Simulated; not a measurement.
**ZrCuSi2: one candidate structure**

Where does ZrCuSi2 go from the start given, structure listed in a database for this formula (P4/nmm, No. 129)?

Computed with an electronic-structure code (DFT r2SCAN, scalar-relativistic, plane waves, PAW, unless a step's input says otherwise).

1 further run of the same task is left out (it didn't finish).

The structure is tetragonal, space group P4/nmm (No. 129). The conventional cell has a = 3.702 Å, b = 3.702 Å, c = 9.145 Å, α = 90.00°, β = 90.00°, γ = 90.00°. Around Zr (site symmetry 4mm) lie 8 Si at 2.76 to 2.83 Å and 4 Cu at 3.06 Å. Around Si (site symmetry 4mm) lie 4 Cu at 2.42 Å and 4 Zr at 2.76 Å. Around Si (site symmetry -4m2) lie 4 Si at 2.62 Å and 4 Zr at 2.83 Å. Cu (site symmetry -4m2) is surrounded by 4 Si at 2.42 Å and 4 Cu at 2.62 Å.

Coordinates:

```cif
data_structure
_symmetry_space_group_name_H-M 'P4/nmm:1'
_symmetry_Int_Tables_number 129
_cell_length_a 3.7019
_cell_length_b 3.7019
_cell_length_c 9.1447
_cell_angle_alpha 90.000
_cell_angle_beta 90.000
_cell_angle_gamma 90.000
_cell_volume 125.32
loop_
_atom_site_label
_atom_site_type_symbol
_atom_site_symmetry_multiplicity
_atom_site_Wyckoff_symbol
_atom_site_fract_x
_atom_site_fract_y
_atom_site_fract_z
_atom_site_occupancy
Zr1 Zr 2 c 0.50000 0.00000 0.26592 1
Si1 Si 2 c 0.00000 0.50000 0.17036 1
Si2 Si 2 b 0.50000 0.50000 0.50000 1
Cu1 Cu 2 a 0.00000 0.00000 0.00000 1
```

The structure above is the start of the run; the results belong to its end.

Formation energies count from the elements, computed with the same settings in runs not shown here.

```
                          quantity                                                                      value
                              cell  a = 3.691 Å, b = 3.691 Å, c = 9.084 Å, α = 90.00°, β = 90.00°, γ = 90.00°
                       space group                                                           P4/nmm (No. 129)
                            volume                                                              15.47 Å³/atom
                   gap on the mesh                                                               none (metal)
formation energy from the elements                                                             -0.541 eV/atom
```

The space group stayed P4/nmm, and from the first guess the volume went from 15.66 to 15.47 Å³/atom. With -0.54 eV/atom it lies under the elements, which doesn't yet make it stable against other compounds of them.

Q: Write the input and the launch command of the relaxation that these results rest on.

The input that was run (others would do too):

The input, input.yaml:

```yaml
crystal:
  lattice:
    - [3.701889, 0.0, 0.0]
    - [0.0, 3.701889, 0.0]
    - [0.0, 0.0, 9.144661]
  atoms:
    - { symbol: Zr, position: [0.5, 0.0, 0.265918] }
    - { symbol: Zr, position: [0.0, 0.5, 0.734082] }
    - { symbol: Si, position: [0.0, 0.5, 0.170363] }
    - { symbol: Si, position: [0.5, 0.0, 0.829637] }
    - { symbol: Si, position: [0.5, 0.5, 0.5] }
    - { symbol: Si, position: [0.0, 0.0, 0.5] }
    - { symbol: Cu, position: [0.0, 0.0, 0.0] }
    - { symbol: Cu, position: [0.5, 0.5, 0.0] }
basis:
  ecutwfc: 500
kpoints:
  mp_grid: { grid: [10, 10, 4] }
hamiltonian:
  xc: r2scan
scf:
  occupations: { method: gaussian, width: 0.1 }
output:
  forces: true
  stress: true
  eigenvalues: true
relax:
  adjacent_minimum: "off"
  f_tol: 0.01
  max_steps: 80
  cell: { stress_tol: 0.05 }
```

Started as:

```bash
> dft run input.yaml --threads 1 --pin off --max-ram 2560MiB --backend cpu --events-out ev --progress --plain --runs-dir out
```

Timing: 3 timed runs behind this (inputs of 8 atoms; 1 unconverged or failed) lasted 28 s to 8.1 min of wall time each, on one thread of Arm Neoverse V1. For example: r2SCAN single point, 28 s; r2SCAN cell relaxation, 8.1 min. This isn't a like-for-like benchmark. The hosts were shared with other jobs. The program was a development build.
